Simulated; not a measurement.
# Br: candidate structures

Method: DFT r2SCAN, scalar-relativistic, plane waves, PAW.

## (1) The starting structure

It takes space group R-3m (No. 166, trigonal). Conventional cell: a = 3.751 Å, b = 3.751 Å, c = 27.190 Å, α = 90.00°, β = 90.00°, γ = 120.00°. Br (site symmetry -3m) is surrounded by 12 Br at 3.72 to 3.75 Å. Br (site symmetry 3m) has 12 Br at 3.72 to 3.75 Å as nearest neighbours.

As a file:

```
CELL_PARAMETERS angstrom
1.87530 1.08271 9.06322
-1.87530 1.08271 9.06322
0.00000 -2.16541 9.06322
ATOMIC_POSITIONS crystal
Br 0.00000 0.00000 0.00000
Br 0.22222 0.22222 0.22222
Br 0.77778 0.77778 0.77778
```

This is candidate A: samarium (9R) type (R-3m, No. 166).

(A quick probe on a coarse mesh, which set the mesh and smearing, is not shown.)

## (3) A loose first relaxation (candidate A)

File input.yaml:

```yaml
crystal:
  lattice:
    - [1.8753021328, 1.0827061911, 9.0632175371]
    - [-1.8753021328, 1.0827061911, 9.0632175371]
    - [0.0, -2.1654123824, 9.0632175371]
  atoms:
    - { symbol: Br, position: [0.0, 0.0, 0.0] }
    - { symbol: Br, position: [0.22222, 0.22222, 0.22222] }
    - { symbol: Br, position: [0.77778, 0.77778, 0.77778] }
basis:
  ecutwfc: 500
kpoints:
  mp_grid: { grid: [6, 6, 6] }
hamiltonian:
  xc: r2scan
scf:
  occupations: { method: gaussian, width: 0.1 }
  lower_state_search: "off"
output:
  forces: true
  stress: true
  eigenvalues: true
relax:
  adjacent_minimum: "off"
  f_tol: 0.04
  max_steps: 70
  cell: { stress_tol: 0.4 }
```

**Question.** How long does this run take on 1 thread of an x86-64 CPU, shared host, and how much memory does it need?

About 47 s, with a peak of 0.71 GiB.
